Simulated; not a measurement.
# H2 + SiH3O radical: a complex and its separated parts

Aim: how far the complex at one end of a reaction step lies below its separated, relaxed parts, level by level.

Method: PBE0-D4/def2-TZVP structures, single points in def2-TZVPP, no counterpoise correction; program: unnamed code, Gaussian basis.

Levels: SPW92, PBE-D4, BLYP-D4, r2SCAN-D4, B97M-V, PBE0-D4, B3LYP-D4, r2SCAN0-D4, BHLYP-D4, CAM-B3LYP-D4, wB97X-V, wB97M-V, B2PLYP, PBE-QIDH, RPA on PBE, Hartree-Fock, MP2, CCSD, CCSD(T).

Cores are frozen in the correlated methods. Orbitals are unrestricted. B3LYP uses VWN-RPA correlation. B2PLYP carries no dispersion term here.

93 further runs of the same task are left out: 1 that didn't finish, 92 set aside as unsound or not needed.

### Step 1. The starting structure

The complex: 7 atoms, charge 0, spin multiplicity 2.

Atoms are counted from 1 here; the program's logs count them from 0.

Bond lengths: H1–H4 0.748 Å, O2–Si3 1.658 Å, Si3–H5 1.485 Å, Si3–H6 1.493 Å, Si3–H7 1.485 Å. Angles: O2–Si3–H5 112.5°, O2–Si3–H6 100.3°, O2–Si3–H7 112.5°, H5–Si3–H6 110.4°, H5–Si3–H7 110.2°, H6–Si3–H7 110.4°.

Coordinates:

```xyz
7

H    -1.0454   -1.5131   -1.4437
O    -0.1468   -0.9702    0.8303
Si    0.4304    0.5747    0.6601
H    -1.0784   -1.1257   -2.0825
H    -0.6391    1.5479    0.3220
H     0.9428    0.8229    2.0405
H     1.5366    0.6636   -0.3267
```

Its parts: H2 holds atoms 1, 4; SiH3O radical holds atoms 2, 3, 5, 6, 7. Each part counts its atoms afresh in its own runs.

### Step 2. Relaxing H2 alone

Contents of relax-a/in.yaml:

```yaml
crystal:
  periodic: [false, false, false]
  atoms:
    - {symbol: H, position_ang: [-1.045417, -1.513126, -1.443679]}
    - {symbol: H, position_ang: [-1.078387, -1.125711, -2.082451]}
basis:
  gaussian: {orbitals: def2-TZVP}
hamiltonian: {xc: pbe0, dispersion: d4}
relax: {f_tol: 0.005, max_steps: 200}
```

On the command line:

```
dft run in.yaml --threads 2 --pin off --events-out ev --progress --plain --max-ram 4352MiB
```

After this run come: Relaxing SiH3O radical alone; SPW92/def2-TZVPP; PBE-D4/def2-TZVPP; BLYP-D4/def2-TZVPP; r2SCAN-D4/def2-TZVPP; B97M-V/def2-TZVPP; PBE0-D4/def2-TZVPP; B3LYP-D4/def2-TZVPP; r2SCAN0-D4/def2-TZVPP; BHLYP-D4/def2-TZVPP; CAM-B3LYP-D4/def2-TZVPP; wB97X-V/def2-TZVPP; wB97M-V/def2-TZVPP; B2PLYP/def2-TZVPP; PBE-QIDH/def2-TZVPP; RPA on PBE/def2-TZVPP; CCSD(T)/def2-TZVPP; Vibrations of H2; Vibrations of SiH3O radical.

What does the calculation give? Wanted: complex less parts, CCSD(T)/def2-TZVPP; with zero-point energy; largest T1 diagnostic.

As calculated:

```
                              quantity         value
complex less parts, CCSD(T)/def2-TZVPP  -2.15 kJ/mol
                with zero-point energy  +1.65 kJ/mol
                 largest T1 diagnostic         0.020
```

What this shows: At CCSD(T) the complex lies 2.15 kJ/mol below its parts. Among the functionals PBE-QIDH lands nearest to CCSD(T) (+0.39 kJ/mol) and SPW92 farthest (-6.54 kJ/mol). By rung, the mean size of the error is: LDA 6.54, GGA 1.87, meta-GGA 1.14, hybrid 1.11, range-separated hybrid 1.08, double hybrid 0.65 kJ/mol. PBE-D4 gives a relative energy 2.58 kJ/mol too low, an error of 120 % of the reference. No counterpoise was applied, and triple zeta lacks some correlation, so the CCSD(T) reference has a basis error of its own, and close matches with it are partly luck.

Cost: 157 of the runs behind this needed 0.05 to 45 s of wall time each (median 1.9 s), on 2 threads of Intel Xeon Platinum 8488C. Among them: B3LYP/def2-TZVPP, 0.1 s; PBE/def2-TZVPP, 0.1 s; BLYP-D4/def2-TZVPP (6 runs, 2 to 7 atoms), 0.1 to 2.7 s each; CAM-B3LYP-D4/def2-TZVPP (6 runs, 2 to 7 atoms), 0.15 to 4.7 s each; wB97X-V/def2-TZVPP (7 runs), 0.15 to 13 s each; PBE0-D4/def2-TZVP (2 runs, 7 atoms), 36 to 45 s each. The times give a sense of scale, and aren't a controlled comparison. The hosts were shared, so the times are rough. The program was a development build.
